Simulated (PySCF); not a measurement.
# SiHBr (SMILES [SiH]Br): MP2/STO-3G

What is the vertical ionisation energy of SiHBr at MP2/STO-3G? Input form: a Python script.

Program for the calculation: PySCF 2.14.0.

6 further runs of the same task are left out: 6 set aside as unsound or not needed.

## Step 1: The system as given

The species is SiHBr (3 atoms), meant as a singlet with charge 0. SMILES: `[SiH]Br`. The shape is that of a PBE0-D4/def2-TZVP optimisation.

Bond lengths: Si1–Br2 2.245 Å, Si1–H3 1.527 Å. Angles: Br2–Si1–H3 94.0°.

## Step 2: A single-point energy at MP2/STO-3G

The input, run.py:

```python
from pyscf import gto, scf, mp

molecule = gto.M(
    atom='''
Si    -1.180512     0.986248    -0.559548
Br     2.533934     0.758725     1.476632
H     -1.374020    -1.867616    -0.942217
''',
    basis='sto-3g',
    charge=0,
    verbose=3,
    spin=0,
    unit='bohr',
    max_memory=1860,
)

mf = scf.RHF(molecule)
mf.conv_tol = 1e-10
mf.kernel()
if not mf.converged:
    mf = mf.newton().run(mf.mo_coeff, mf.mo_occ)

pt = mp.MP2(mf, frozen=14).run()
etot = pt.e_tot
print(f'total energy: {etot:.8f} hartree')
```

Launch:

```bash
$ OMP_NUM_THREADS=1 python run.py
```

Standard output:

```text
converged SCF energy = -2830.83146844162
E(RMP2) = -2830.86760077649  E_corr = -0.0361323348653131
E(SCS-RMP2) = -2830.87249339395  E_corr = -0.0410249523299875
total energy: -2830.86760078 hartree
```

It took 0.76 s on 1 thread of Arm Neoverse V1, shared host; peak memory 0.12 GiB.

## Step 3: The doublet cation

The input, calc.py:

```python
from pyscf import gto, mp

molecule = gto.M(
    atom='''
Si    -0.624700     0.521900    -0.296100
Br     1.340900     0.401500     0.781400
H     -0.727100    -0.988300    -0.498600
''',
    spin=1,
    verbose=3,
    max_memory=1860,
    basis='sto-3g',
    charge=1,
)

mf = molecule.UHF()
mf.conv_tol = 1e-10
mf.kernel()
if not mf.converged:
    mf = mf.newton().run(mf.mo_coeff, mf.mo_occ)

pt = mp.MP2(mf, frozen=14).run()
e_final = pt.e_tot
print('E = %.10f Eh' % e_final)
```

Launch:

```bash
$ OMP_NUM_THREADS=1 python calc.py
```

Standard output:

```text
converged SCF energy = -2830.59997599263  <S^2> = 0.77355766  2S+1 = 2.0234205
E(UMP2) = -2830.643141579  E_corr = -0.0431655863748273
E(SCS-UMP2) = -2830.64590114625  E_corr = -0.0459251536262982
E = -2830.6431415790 Eh
```

Run time: 0.85 s. Hardware: 1 thread of Arm Neoverse V1, shared host; peak memory 0.12 GiB.

## Step 4: What came out

Level: MP2/STO-3G, 14 core orbitals frozen.

| quantity | value |
| --- | --- |
| singlet SiHBr: total energy | -2830.86760 Eh |
| singlet SiHBr: dipole moment (Hartree–Fock density) | 2.52 D |
| singlet SiHBr: HOMO energy (Hartree–Fock orbitals) | -6.62 eV |
| singlet SiHBr: LUMO energy (Hartree–Fock orbitals) | 4.96 eV |
| singlet SiHBr: HOMO–LUMO gap (Hartree–Fock orbitals) | 11.58 eV |
| singlet SiHBr: correlation energy (14 core orbitals frozen) | -36.1 mEh |
| doublet cation: total energy | -2830.64314 Eh |
| doublet cation: HOMO energy (Hartree–Fock orbitals) (highest over α and β) | -15.22 eV |
| doublet cation: LUMO energy (Hartree–Fock orbitals) (lowest over α and β) | -5.88 eV |
| doublet cation: correlation energy (14 core orbitals frozen) | -43.2 mEh |
| doublet cation: ⟨S²⟩ of the reference determinant | 0.774 |
| vertical ionisation energy (to the doublet cation) | 6.108 eV |

**Reading.** Removing an electron at fixed nuclei costs 6.11 eV (589 kJ/mol). In a minimal basis such a difference can be off by several eV, whatever the method. Mulliken charges (doublet cation) of the mean-field density run from +0.00 on H3 to +0.91 on Si1; they depend strongly on the basis.
